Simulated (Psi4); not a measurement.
**wB97X-D/def2-SVP (core potential, sweep point 2) run of CdH2 (SMILES [H][Cd][H])**

Aim: the vertical ionisation energy of CdH2 at wB97X-D/def2-SVP (core potential, sweep point 2), from 2 runs. 

Program for the calculation: Psi4 1.11.

### 1 The system as given

The species is CdH2 (3 atoms), meant as a singlet with charge 0. As SMILES, `[H][Cd][H]`. Geometry: a GFN2-xTB relaxation, a rough one for these elements and not checked as a minimum.

Bond lengths: Cd1–H2 1.657 Å, Cd1–H3 1.658 Å. Angles: H2–Cd1–H3 180.0°.

### 2 The energy at wB97X-D/def2-SVP (core potential, sweep point 2)

Contents of job.py:

```python
import psi4

psi4.set_memory(1600000000)
psi4.set_num_threads(1)
psi4.set_output_file('output.dat', False)

m = psi4.geometry("""
0 1
Cd     0.000260     0.000150     0.000510
H     -0.017450    -0.021530     1.657160
H      0.017190     0.021380    -1.657670
units angstrom
symmetry c1
""")

psi4.set_options({
    'reference': 'rks',
    'puream': True,
    'scf_type': 'pk',
    'dft_radial_points': 99,
    'dft_spherical_points': 590,
})

energy_value, wavefunction = psi4.energy('wb97x-d/def2-SVP', molecule=m, return_wfn=True)
print(f'wb97x-d/def2-SVP energy: {energy_value:.10f} Eh')
for k, v in sorted(psi4.core.scalar_variables().items()):
    print(f'{k:45s} {v:18.10f}')
```

The run is started by

```
python job.py
```

output.dat:

```text
[...]
    !!!  WARNING: ECP capability is in beta. Please check occupations closely.  !!!
[...]
  Running in c1 symmetry.
[...]
  Nuclear repulsion =   12.928998111972909
[...]
  Multiplicity = 1
[...]
  Nalpha       = 11
  Nbeta        = 11
[...]
    Number of basis functions: 41
[...]
   @RKS iter   1:  -168.91299679386489   -8.43799e-01   3.61780e-03 ADIIS/DIIS
[...]
   @RKS iter   6:  -168.93979733343016   -2.57375e-07   9.22999e-07 DIIS
[...]
    Orbital Energies [Eh]
    ---------------------
    Doubly Occupied:
       1A     -4.289403     2A     -2.791023     3A     -2.791023
       4A     -2.786080     5A     -0.648026     6A     -0.621303
       7A     -0.621303     8A     -0.617021     9A     -0.617021
      10A     -0.413597    11A     -0.355179
[...]
  @RKS Final Energy:  -168.93979733343016
   => Energetics <=
    Nuclear Repulsion Energy =             12.9289981119729092
    One-Electron Energy =                -323.4614012295227781
    Two-Electron Energy =                 152.5392721554661364
    DFT Exchange-Correlation Energy =     -10.9465655496357783
    Empirical Dispersion Energy =          -0.0001008217106663
    VV10 Nonlocal Energy =                  0.0000000000000000
    Total Energy =                       -168.9397973334301639
[...]
 Multipole Moments:
 ------------------------------------------------------------------------------------
     Multipole            Electronic (a.u.)      Nuclear  (a.u.)        Total (a.u.)
 ------------------------------------------------------------------------------------
 L = 1.  Multiply by 2.5417464519 to convert [e a0] to [Debye]
 Dipole X            :         -0.0018636            0.0013761           -0.0004875
 Dipole Y            :          0.0036230           -0.0023383            0.0012847
 Dipole Z            :          0.0000000            0.0000000            0.0000000
 Magnitude           :                                                    0.0013741
[...]
```

Standard output:

```text
wb97x-d/def2-SVP energy: -168.9397973334 Eh
CURRENT ENERGY                                   -168.9397973334
CURRENT REFERENCE ENERGY                         -168.9397973334
DD SOLVATION ENERGY                                 0.0000000000
DFT FUNCTIONAL TOTAL ENERGY                      -168.9396965117
DFT TOTAL ENERGY                                 -168.9397973334
DFT VV10 ENERGY                                     0.0000000000
DFT XC ENERGY                                     -10.9465655496
DISPERSION CORRECTION ENERGY                       -0.0001008217
GRID ELECTRONS ALPHA                               10.9999999809
GRID ELECTRONS BETA                                10.9999999809
GRID ELECTRONS TOTAL                               21.9999999618
NUCLEAR REPULSION ENERGY                           12.9289981120
ONE-ELECTRON ENERGY                              -323.4614012295
PCM POLARIZATION ENERGY                             0.0000000000
PE ENERGY                                           0.0000000000
SCF ITERATION ENERGY                             -168.9397973334
SCF ITERATIONS                                      6.0000000000
SCF TOTAL ENERGY                                 -168.9397973334
TWO-ELECTRON ENERGY                               152.5392721555
WB97X-D DISPERSION CORRECTION ENERGY               -0.0001008217
XC GRID RADIAL POINTS                              99.0000000000
XC GRID SPHERICAL POINTS                          590.0000000000
XC GRID TOTAL POINTS                           166082.0000000000
```

Run time: 2.7 s. Hardware: 1 thread of Intel Xeon 6975P-C (Granite Rapids), shared host; peak memory 0.4 GiB.

### 3 The doublet cation, same level

Contents of job.py:

```python
import psi4

psi4.set_memory(1600000000)
psi4.set_num_threads(1)
psi4.core.set_output_file('output.dat', False)

mol = psi4.geometry("""
1 2
Cd     0.000260     0.000150     0.000510
H     -0.017450    -0.021530     1.657160
H      0.017190     0.021380    -1.657670
symmetry c1
""")

psi4.set_options(dict(reference='uks', puream=True, scf_type='pk', dft_radial_points=99, dft_spherical_points=590, maxiter=150))

energy_value, wavefunction = psi4.energy('wb97x-d/def2-SVP', return_wfn=True)
print(f'wb97x-d/def2-SVP energy: {energy_value:.10f} Eh')
for k, v in sorted(psi4.core.scalar_variables().items()):
    print(f'{k:45s} {v:18.10f}')
```

The run is started by

```
python job.py
```

output.dat:

```text
[...]
    !!!  WARNING: ECP capability is in beta. Please check occupations closely.  !!!
[...]
  Running in c1 symmetry.
[...]
  Nuclear repulsion =   12.928998111972909
[...]
  Multiplicity = 2
[...]
  Nalpha       = 11
  Nbeta        = 10
[...]
    Number of basis functions: 41
[...]
   @UKS iter   1:  -168.53382311302917   -4.64625e-01   2.59044e-03 ADIIS/DIIS
[...]
   @UKS iter   9:  -168.55549161785873   -9.95661e-09   9.68866e-07 DIIS
[...]
   @S^2 Observed:                7.804265276E-01
[...]
    Orbital Energies [Eh]
    ---------------------
    Alpha Occupied:
       1A     -4.567676     2A     -3.073029     3A     -3.066590
       4A     -3.066590     5A     -0.956021     6A     -0.901160
       7A     -0.901160     8A     -0.893817     9A     -0.893817
      10A     -0.707617    11A     -0.699718
    Alpha Virtual:
      12A     -0.175774    13A     -0.175774    14A     -0.167593
      15A     -0.023437    16A     -0.013070    17A      0.160772
      18A      0.160772    19A      0.202798    20A      0.290286
      21A      0.290286    22A      0.303464    23A      0.349954
      24A      0.349954    25A      0.523626    26A      0.793994
[...]
  @UKS Final Energy:  -168.55549161785873
   => Energetics <=
    Nuclear Repulsion Energy =             12.9289981119729092
    One-Electron Energy =                -317.2036819305631070
    Two-Electron Energy =                 146.5386806401030242
    DFT Exchange-Correlation Energy =     -10.8193876176609134
    Empirical Dispersion Energy =          -0.0001008217106663
    VV10 Nonlocal Energy =                  0.0000000000000000
    Total Energy =                       -168.5554916178587348
[...]
 Multipole Moments:
 ------------------------------------------------------------------------------------
     Multipole            Electronic (a.u.)      Nuclear  (a.u.)        Total (a.u.)
 ------------------------------------------------------------------------------------
 L = 1.  Multiply by 2.5417464519 to convert [e a0] to [Debye]
 Dipole X            :         -0.0015368            0.0013761           -0.0001607
 Dipole Y            :         -0.0012308           -0.0023383           -0.0035691
 Dipole Z            :          0.0000000            0.0000000            0.0000000
 Magnitude           :                                                    0.0035727
[...]
```

On the terminal:

```text
wb97x-d/def2-SVP energy: -168.5554916179 Eh
CURRENT ENERGY                                   -168.5554916179
CURRENT REFERENCE ENERGY                         -168.5554916179
DD SOLVATION ENERGY                                 0.0000000000
DFT FUNCTIONAL TOTAL ENERGY                      -168.5553907961
DFT TOTAL ENERGY                                 -168.5554916179
DFT VV10 ENERGY                                     0.0000000000
DFT XC ENERGY                                     -10.8193876177
DISPERSION CORRECTION ENERGY                       -0.0001008217
GRID ELECTRONS ALPHA                               10.9999999717
GRID ELECTRONS BETA                                 9.9999999938
GRID ELECTRONS TOTAL                               20.9999999655
NUCLEAR REPULSION ENERGY                           12.9289981120
ONE-ELECTRON ENERGY                              -317.2036819306
PCM POLARIZATION ENERGY                             0.0000000000
PE ENERGY                                           0.0000000000
SCF ITERATION ENERGY                             -168.5554916179
SCF ITERATIONS                                      9.0000000000
SCF TOTAL ENERGY                                 -168.5554916179
TWO-ELECTRON ENERGY                               146.5386806401
WB97X-D DISPERSION CORRECTION ENERGY               -0.0001008217
XC GRID RADIAL POINTS                              99.0000000000
XC GRID SPHERICAL POINTS                          590.0000000000
XC GRID TOTAL POINTS                           166082.0000000000
```

Run time: 3.6 s. Hardware: 1 thread of Intel Xeon 6975P-C (Granite Rapids), shared host; peak memory 0.4 GiB.

### 4 What came out

At wB97X-D/def2-SVP (core potential, sweep point 2):

| quantity | value |
| --- | --- |
| singlet CdH2: total energy | -168.93980 Eh |
| singlet CdH2: dipole moment | 0.00 D |
| singlet CdH2: HOMO energy | -9.66 eV |
| singlet CdH2: LUMO energy | 0.79 eV |
| singlet CdH2: HOMO–LUMO gap | 10.45 eV |
| singlet CdH2: dispersion energy | -0.26 kJ/mol |
| doublet cation: total energy | -168.55549 Eh |
| doublet cation: HOMO energy (highest over α and β) | -17.61 eV |
| doublet cation: LUMO energy (lowest over α and β) | -11.24 eV |
| doublet cation: dispersion energy | -0.26 kJ/mol |
| doublet cation: ⟨S²⟩ | 0.780 |
| vertical ionisation energy (to the doublet cation) | 10.457 eV |

The vertical ionisation energy comes to 10.46 eV (1009 kJ/mol). −ε(HOMO) before ionisation, 9.66 eV, is 0.79 eV below this ionisation energy.
